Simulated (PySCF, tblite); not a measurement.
# C₇H₁₅AlO: geometry, infrared bands and NMR shifts

Aim: predict the infrared bands and NMR shifts of C₇H₁₅AlO (`CC[C@@H]1CCC[C@H]1[O][AlH2]`).

The runs use tblite 0.8.0 and PySCF 2.14.0, with density-fitted response routines of our own; the level of theory stands in each step. All values are computed, except where a source is named. Atoms are numbered from 0 throughout.

## 1. Starting geometry

24 atoms, charge 0, multiplicity 1; geometry from: force field or distance geometry start.

Bonds of the start (Å): C0–C1 1.51, C1–C2 1.55, C2–C3 1.52, C3–C4 1.53, C4–C5 1.52, C5–C6 1.53, C6–O7 1.41, O7–Al8 1.86, C6–C2 1.52, C0–H9 1.12, C0–H10 1.12, C0–H11 1.10, C1–H12 1.13, C1–H13 1.11, C2–H14 1.12, C3–H15 1.10, C3–H16 1.12, C4–H17 1.11, C4–H18 1.11, C5–H19 1.11, C5–H20 1.12, C6–H21 1.12, Al8–H22 1.59, Al8–H23 1.59.

## 2. Optimising the geometry with GFN2-xTB

The job: settings as JSON, then the geometry in Å.

```
{"job": {"kind": "relax", "xc": "GFN2-xTB", "basis": "xTB"}, "charge": 0, "multiplicity": 1}
C     -2.583300     1.388300    -0.806100
C     -1.379800     1.209000     0.089500
C     -0.382700     0.153800    -0.458800
C     -0.956500    -1.255200    -0.472600
C      0.245400    -2.195100    -0.324400
C      1.436500    -1.325500     0.053000
C      0.884800     0.066200     0.367400
O      1.788700     1.087000    -0.007700
Al     3.064700     1.405100     1.302100
H     -3.186200     0.451400    -0.859700
H     -3.245800     2.187400    -0.391900
H     -2.276200     1.686600    -1.824600
H     -1.721700     0.911500     1.126000
H     -0.848500     2.181400     0.183900
H     -0.121500     0.440500    -1.505600
H     -1.520400    -1.465500    -1.389300
H     -1.633400    -1.414000     0.407500
H      0.053200    -2.967600     0.448600
H      0.444400    -2.704900    -1.291600
H      2.156200    -1.265700    -0.793700
H      1.970400    -1.739800     0.940300
H      0.605700     0.119400     1.454100
H      4.431800     0.589700     1.316400
H      2.762400     2.475800     2.444800
```

The run is started by

```bash
$ OMP_NUM_THREADS=1 python probes_run.py task.json out
```

The driver reads the jobs from task.json and runs them one after another.

What it wrote:

```text
step      E/eV     max force
  0    -757.33736    3.082
  1    -757.62748    2.292
  2    -757.79376    1.004
  3    -757.83921    0.761
  4    -757.90205    0.427
  5    -757.91230    0.428
  6    -757.93181    0.342
  7    -757.94214    0.335
  8    -757.96377    0.337
  9    -757.98245    0.351
 10    -758.00782    0.392
 11    -758.03489    0.501
 12    -758.06676    0.534
 13    -758.10326    0.530
 14    -758.14798    0.512
 15    -758.19343    0.530
 16    -758.22560    0.408
 17    -758.24227    0.311
 18    -758.25453    0.280
 19    -758.26451    0.386
 20    -758.27630    0.315
 21    -758.28980    0.269
 22    -758.30631    0.309
 23    -758.31690    0.269
 24    -758.33053    0.231
 25    -758.33930    0.216
 26    -758.34629    0.175
 27    -758.35134    0.157
 28    -758.35586    0.164
 29    -758.36060    0.134
 30    -758.36571    0.147
 31    -758.37077    0.135
 32    -758.37594    0.153
 33    -758.38200    0.169
 34    -758.38960    0.187
 35    -758.39787    0.219
 36    -758.40519    0.165
 37    -758.41130    0.154
 38    -758.41724    0.161
 39    -758.42338    0.193
 40    -758.42860    0.178
 41    -758.43168    0.194
 42    -758.43438    0.132
 43    -758.43651    0.099
 44    -758.43926    0.118
 45    -758.44113    0.099
 46    -758.44368    0.102
 47    -758.44641    0.109
 48    -758.44994    0.118
 49    -758.45354    0.125
 50    -758.45704    0.144
 51    -758.46049    0.136
 52    -758.46429    0.122
 53    -758.46816    0.118
 54    -758.47144    0.104
 55    -758.47388    0.099
 56    -758.47586    0.094
 57    -758.47766    0.083
 58    -758.47923    0.073
 59    -758.48037    0.059
 60    -758.48113    0.060
 61    -758.48171    0.046
 62    -758.48226    0.058
 63    -758.48281    0.068
 64    -758.48339    0.058
 65    -758.48400    0.057
 66    -758.48467    0.057
 67    -758.48551    0.077
 68    -758.48653    0.085
 69    -758.48761    0.063
 70    -758.48864    0.062
 71    -758.48959    0.071
 72    -758.49054    0.076
 73    -758.49143    0.059
 74    -758.49207    0.045
 75    -758.49243    0.040
 76    -758.49271    0.043
 77    -758.49304    0.048
 78    -758.49351    0.046
 79    -758.49409    0.050
 80    -758.49470    0.053
 81    -758.49523    0.046
 82    -758.49564    0.043
 83    -758.49596    0.031
 84    -758.49619    0.028
 85    -758.49635    0.027
 86    -758.49651    0.031
 87    -758.49669    0.030
 88    -758.49695    0.029
 89    -758.49726    0.036
 90    -758.49756    0.042
 91    -758.49792    0.046
 92    -758.49837    0.047
 93    -758.49890    0.045
 94    -758.49943    0.042
 95    -758.49992    0.042
 96    -758.50036    0.044
 97    -758.50071    0.043
 98    -758.50092    0.032
 99    -758.50109    0.021
100    -758.50120    0.019
101    -758.50126    0.017
102    -758.50132    0.013
103    -758.50135    0.010
104    -758.50139    0.015
105    -758.50142    0.014
106    -758.50144    0.013
107    -758.50146    0.012
108    -758.50148    0.010
109    -758.50151    0.015
110    -758.50154    0.015
111    -758.50156    0.014
112    -758.50159    0.014
113    -758.50163    0.016
114    -758.50168    0.027
115    -758.50176    0.031
116    -758.50184    0.022
117    -758.50191    0.016
118    -758.50195    0.015
119    -758.50200    0.024
120    -758.50205    0.023
121    -758.50209    0.015
122    -758.50213    0.015
123    -758.50216    0.011
124    -758.50218    0.012
125    -758.50219    0.009
```

Relaxation path: (not every step is listed)

| step | energy from step 0 (eV) | largest force (eV/Å) |
| --- | --- | --- |
| 0 | 0.0000 | 3.0819 |
| 1 | -0.2901 | 2.2924 |
| 2 | -0.4564 | 1.0044 |
| 3 | -0.5018 | 0.7606 |
| 4 | -0.5647 | 0.4275 |
| 5 | -0.5749 | 0.4282 |
| 6 | -0.5945 | 0.3417 |
| 7 | -0.6048 | 0.3346 |
| 8 | -0.6264 | 0.3369 |
| 19 | -0.9271 | 0.3856 |
| 30 | -1.0284 | 0.1468 |
| 41 | -1.0943 | 0.1939 |
| 52 | -1.1269 | 0.1224 |
| 63 | -1.1454 | 0.0685 |
| 74 | -1.1547 | 0.0455 |
| 85 | -1.1590 | 0.0272 |
| 96 | -1.1630 | 0.0437 |
| 107 | -1.1641 | 0.0122 |
| 118 | -1.1646 | 0.0150 |
| 120 | -1.1647 | 0.0228 |
| 121 | -1.1647 | 0.0152 |
| 122 | -1.1648 | 0.0149 |
| 123 | -1.1648 | 0.0110 |
| 124 | -1.1648 | 0.0122 |
| 125 | -1.1648 | 0.0087 |

Close pairs (by a distance rule), those that changed most:

| bond | before (Å) | after (Å) | change (Å) |
| --- | --- | --- | --- |
| O7–Al8 | 1.856 | 1.638 | -0.218 |
| Al8–H23 | 1.595 | 1.534 | -0.061 |
| Al8–H22 | 1.592 | 1.534 | -0.058 |
| C1–H12 | 1.131 | 1.093 | -0.038 |
| C3–H16 | 1.122 | 1.091 | -0.031 |
| C0–H10 | 1.118 | 1.087 | -0.030 |
| C0–H9 | 1.115 | 1.087 | -0.028 |
| C1–C2 | 1.552 | 1.524 | -0.028 |

The final coordinates are the input of the step that follows.

## 3. Vibrational analysis with GFN2-xTB

The job: settings as JSON, then the geometry in Å.

```
{"job": {"kind": "ir", "xc": "GFN2-xTB", "basis": "xTB"}, "charge": 0, "multiplicity": 1}
C     -2.248654     1.614016    -0.774373
C     -1.274643     1.114268     0.285604
C     -0.325143     0.048600    -0.249041
C     -0.980717    -1.294286    -0.583901
C      0.126458    -2.356508    -0.434583
C      1.332773    -1.635137     0.180420
C      0.763908    -0.338456     0.763517
O      1.725917     0.655702     0.917454
Al     2.818918     1.875595     0.957563
H     -2.886282     0.805431    -1.123849
H     -2.883124     2.398131    -0.367931
H     -1.709156     2.018671    -1.628017
H     -1.833535     0.709460     1.132964
H     -0.673339     1.953129     0.649572
H      0.189050     0.443821    -1.132997
H     -1.408029    -1.295030    -1.585018
H     -1.787072    -1.489179     0.124704
H     -0.209097    -3.166056     0.213111
H      0.389105    -2.793535    -1.397115
H      2.060027    -1.362530    -0.586237
H      1.842350    -2.232334     0.934620
H      0.302283    -0.532912     1.741128
H      4.280239     1.598360     0.584123
H      2.376029     3.280543     1.385841
```

What it wrote:

```text
mode    cm-1     km/mol
  1     -21.4      0.01
  2      38.9      0.03
  3      60.1      0.01
  4      80.8      0.04
  5     104.3      0.25
  6     151.4      0.31
  7     193.4      0.39
  8     226.3      0.03
  9     313.2      0.55
 10     370.5      0.27
 11     405.9     57.12
 12     413.5      7.35
 13     475.8      2.87
 14     519.5      0.35
 15     601.8    179.75
 16     614.6      0.60
 17     742.0     27.24
 18     802.2      8.19
 19     819.0      9.53
 20     838.9    150.50
 21     874.4    115.20
 22     945.2      2.87
 23     976.0      2.65
 24     983.4      4.56
 25    1013.4      2.92
 26    1032.1      1.35
 27    1075.9      0.61
 28    1098.8      1.69
 29    1112.8      0.75
 30    1131.5      0.57
 31    1161.8      0.46
 32    1181.4     15.95
 33    1190.9      4.27
 34    1225.8      2.52
 35    1232.3    178.99
 36    1247.2     35.40
 37    1251.4      2.99
 38    1280.0     14.62
 39    1294.8      1.87
 40    1304.7      2.51
 41    1308.0      0.46
 42    1330.1      6.91
 43    1333.4      4.84
 44    1365.6      1.68
 45    1414.7      1.42
 46    1481.3      0.27
 47    1486.1      0.15
 48    1491.4      1.14
 49    1504.4      3.13
 50    1507.8      2.14
 51    1510.4      0.17
 52    1827.9    507.92
 53    1845.1     65.67
 54    2881.7     44.05
 55    2921.4     39.00
 56    2949.2     39.39
 57    2969.9     28.32
 58    2976.6     23.56
 59    2982.7      0.96
 60    3000.0    100.84
 61    3005.2     10.59
 62    3013.3     72.09
 63    3015.6     40.37
 64    3031.9     54.61
 65    3035.6     46.60
 66    3042.0     32.84
```

Hardware: 1 thread of Arm Neoverse N1, shared host.

The strongest bands and the atoms that carry them (share of the mass-weighted mode):

| cm⁻¹ | km/mol | atoms |
| --- | --- | --- |
| 602 | 179.8 | H22 41 %, H23 41 %, Al8 14 % |
| 839 | 150.5 | H23 20 %, H22 20 % |
| 874 | 115.2 | C6 16 %, Al8 13 %, H23 11 %, C3 10 % |
| 1232 | 179.0 | O7 37 %, C6 26 % |
| 1828 | 507.9 | H23 57 %, H22 38 % |
| 1845 | 65.7 | H22 59 %, H23 39 % |
| 3000 | 100.8 | H17 36 %, H19 20 %, H16 19 %, H18 15 % |
| 3013 | 72.1 | H20 67 %, H15 14 %, H17 11 % |

## 4. NMR shieldings: PBE0/pcSseg-1

Same as in step 3 but for these lines:

```diff
@@ -1,2 +1,2 @@
-{"job": {"kind": "ir", "xc": "GFN2-xTB", "basis": "xTB"}, "charge": 0, "multiplicity": 1}
+{"job": {"kind": "nmr", "xc": "PBE0", "basis": "pcSseg-1"}, "charge": 0, "multiplicity": 1}
 C     -2.248654     1.614016    -0.774373
```

With the program's defaults for keys left out, this is: GIAO PBE0/pcSseg-1 NMR shielding, non-relativistic, gas phase.

What it wrote:

```text
coarse grid: 19616 points
cycle   1  E = -592.6735259926  dE =  9.508e-01  |g| = 8.104e-01  |ddm| = 4.281e+00
cycle   2  E = -592.4204590912  dE =  2.531e-01  |g| = 1.384e+00  |ddm| = 1.726e+00
cycle   3  E = -592.8011268623  dE = -3.807e-01  |g| = 1.831e-01  |ddm| = 1.265e+00
cycle   4  E = -592.8076344975  dE = -6.508e-03  |g| = 6.062e-02  |ddm| = 1.969e-01
cycle   5  E = -592.8085202011  dE = -8.857e-04  |g| = 8.112e-03  |ddm| = 5.933e-02
cycle   6  E = -592.8085329299  dE = -1.273e-05  |g| = 3.327e-03  |ddm| = 1.145e-02
cycle   7  E = -592.8085355196  dE = -2.590e-06  |g| = 6.204e-04  |ddm| = 3.509e-03
final grid: 182136 points
cycle   8  E = -592.8752989572  dE = -5.470e-05  |g| = 1.232e-02  |ddm| = 3.765e-02
cycle   9  E = -592.8752677671  dE =  3.119e-05  |g| = 1.781e-02  |ddm| = 2.314e-02
cycle  10  E = -592.8753311543  dE = -6.339e-05  |g| = 1.943e-03  |ddm| = 1.412e-02
cycle  11  E = -592.8753319314  dE = -7.771e-07  |g| = 2.985e-04  |ddm| = 1.788e-03
cycle  12  E = -592.8753319490  dE = -1.757e-08  |g| = 8.254e-05  |ddm| = 3.708e-04
cycle  13  E = -592.8753319503  dE = -1.280e-09  |g| = 3.433e-05  |ddm| = 1.065e-04
cycle  14  E = -592.8753319505  dE = -2.824e-10  |g| = 3.070e-06  |ddm| = 3.151e-05
converged SCF energy = -592.8753319505

GIAO shielding tensors (ppm)
atom      isotropic    diamagn.    paramagn.     s11        s22        s33       span
  0 C      170.663     246.009     -75.347    158.116    166.961    186.912     28.796
  1 C      155.673     246.591     -90.917    139.811    156.798    170.411     30.600
  2 C      129.417     249.958    -120.541    110.464    122.119    155.668     45.204
  3 C      156.378     249.022     -92.644    129.659    161.378    178.096     48.437
  4 C      165.785     248.269     -82.483    140.535    175.340    181.480     40.944
  5 C      147.661     249.404    -101.744    117.081    151.352    174.549     57.468
  6 C      100.889     242.421    -141.532     67.026     98.877    136.765     69.739
  7 O      224.530     400.170    -175.639    150.633    195.138    327.819    177.186
  8 Al     399.728     796.235    -396.506    334.521    389.105    475.558    141.038
  9 H       30.649      29.758       0.891     25.545     30.407     35.995     10.450
 10 H       30.415      27.594       2.821     25.612     27.373     38.260     12.649
 11 H       30.929      30.046       0.883     26.687     29.089     37.010     10.323
 12 H       30.768      32.350      -1.582     26.457     30.247     35.602      9.145
 13 H       29.557      32.330      -2.774     23.954     30.514     34.202     10.247
 14 H       30.594      35.217      -4.623     28.857     30.249     32.676      3.820
 15 H       29.672      31.769      -2.097     24.247     29.329     35.440     11.193
 16 H       30.587      32.437      -1.850     25.257     30.570     35.935     10.678
 17 H       30.022      29.556       0.465     24.775     27.860     37.430     12.655
 18 H       29.858      29.474       0.384     24.881     27.658     37.034     12.153
 19 H       30.007      31.585      -1.578     26.030     29.089     34.903      8.873
 20 H       29.527      30.003      -0.475     25.269     27.741     35.572     10.303
 21 H       27.578      31.800      -4.222     25.198     28.080     29.455      4.258
 22 H       27.362      29.401      -2.039     23.409     25.331     33.348      9.939
 23 H       27.289      29.841      -2.552     23.250     25.759     32.859      9.609
```

Run time: 93 s. Hardware: 1 thread of Arm Neoverse N1, shared host; peak memory 1.1 GiB.

The references, computed at this level on geometries of the same kind, shield at (ppm): 1H TMS 31.72, 13C TMS 186.9, 17O H2O 336.1, 27Al AlH4- 490.0. Their shielding less the atom's gives the shift. The references are single molecules in the gas phase, so shifts against H2O, NH3, PH3, H3PO4 or CFCl3 are not on the usual liquid scales and can be off by tens of ppm. Shifts against hydride references such as AlH4− lie on their own scale. Atoms listed in one row are averaged.

| atoms | environment | σ (ppm) | δ (ppm) |
| --- | --- | --- | --- |
| C6 | sp3 CH bonded to O | 100.9 | 86.0 |
| C2 | sp3 CH in a ring | 129.4 | 57.5 |
| C5 | sp3 CH2 in a ring | 147.7 | 39.3 |
| C1 | sp3 CH2 | 155.7 | 31.3 |
| C3 | sp3 CH2 in a ring | 156.4 | 30.5 |
| C4 | sp3 CH2 in a ring | 165.8 | 21.1 |
| C0 | methyl carbon | 170.7 | 16.3 |
| H22, H23 | hydrogen on an aluminium bonded to O | 27.33 | 4.39 |
| H21 | hydrogen on an sp3 CH bonded to O | 27.58 | 4.14 |
| H20 | hydrogen on an sp3 CH2 in a ring | 29.53 | 2.19 |
| H13 | hydrogen on an sp3 CH2 | 29.56 | 2.16 |
| H15 | hydrogen on an sp3 CH2 in a ring | 29.67 | 2.04 |
| H18 | hydrogen on an sp3 CH2 in a ring | 29.86 | 1.86 |
| H19 | hydrogen on an sp3 CH2 in a ring | 30.01 | 1.71 |
| H17 | hydrogen on an sp3 CH2 in a ring | 30.02 | 1.70 |
| H16 | hydrogen on an sp3 CH2 in a ring | 30.59 | 1.13 |
| H14 | hydrogen on an sp3 CH in a ring | 30.59 | 1.12 |
| H9, H10, H11 | hydrogen on a methyl carbon | 30.66 | 1.05 |
| H12 | hydrogen on an sp3 CH2 | 30.77 | 0.95 |
| O7 | oxygen bonded to C, Al | 224.5 | 111.5 |
| Al8 | aluminium bonded to O, 2 H | 399.7 | 90.2 |

The run also stored atomic charges by several schemes (e):

| atoms | Mulliken | IAO | Hirshfeld | ESP fit |
| --- | --- | --- | --- | --- |
| C0 | -0.25 | -0.42 | -0.12 | -0.18 |
| C1 | -0.21 | -0.24 | -0.07 | 0.02 |
| C2 | -0.37 | -0.11 | -0.03 | 0.13 |
| C3 | -0.16 | -0.27 | -0.07 | -0.11 |
| C4 | -0.21 | -0.27 | -0.07 | -0.22 |
| C5 | -0.17 | -0.27 | -0.08 | -0.06 |
| C6 | 0.23 | 0.11 | 0.05 | 0.34 |
| O7 | -0.76 | -0.65 | -0.29 | -0.68 |
| Al8 | 0.92 | 0.89 | 0.55 | 1.04 |

Mayer bond orders: C0–C1 1.06, C1–C2 1.02, C2–C3 1.00, C3–C4 1.03, C4–C5 1.04, C5–C6 1.03, C6–O7 0.81, O7–Al8 0.94, C6–C2 0.97.

Ring of atoms C2, C3, C4, C5, C6: NICS(0) -5.1, NICS(1) -3.6, NICS(1)zz -1.4 ppm (means of both faces).

## 5. Outcome

| quantity | value |
| --- | --- |
| strongest single infrared mode (GFN2-xTB) | 1828 cm⁻¹, 508 km/mol |
| zero-point energy (GFN2-xTB) | 126.7 kcal/mol |
| 13C shifts against TMS (PBE0/pcSseg-1) | 86.0, 57.5, 39.3, 31.3, 30.5, 21.1, 16.3 ppm |
| 1H shifts against TMS (PBE0/pcSseg-1, means over atoms taken as alike) | 4.39, 4.14, 2.19, 2.16, 2.04, 1.86, 1.71, 1.70, 1.13, 1.12, 1.05, 0.95 ppm |
| 17O shifts against H2O (PBE0/pcSseg-1) | 111.5 ppm |
| 27Al shifts against AlH4- (PBE0/pcSseg-1) | 90.2 ppm |

**Reading.** Over 125 steps the energy fell by 1.165 eV; of the close pairs, O7–Al8 changed most, 1.856 to 1.638 Å. The lowest mode is imaginary (21i cm⁻¹), so the xTB geometry is not a minimum. The strongest single mode, at 1828 cm⁻¹, moves mainly H23 and H22. GFN2-xTB is a fitted tight-binding method: band positions and strengths are rough. Its intensities can rank the bands wrongly. C6 (sp3 CH bonded to O) lies farthest downfield among carbon, at 86.0 ppm; pulled downfield by the heteroatom. At PBE0/pcSseg-1: The widest tensor belongs to O7: span 177 ppm, with a paramagnetic part of -176 ppm.
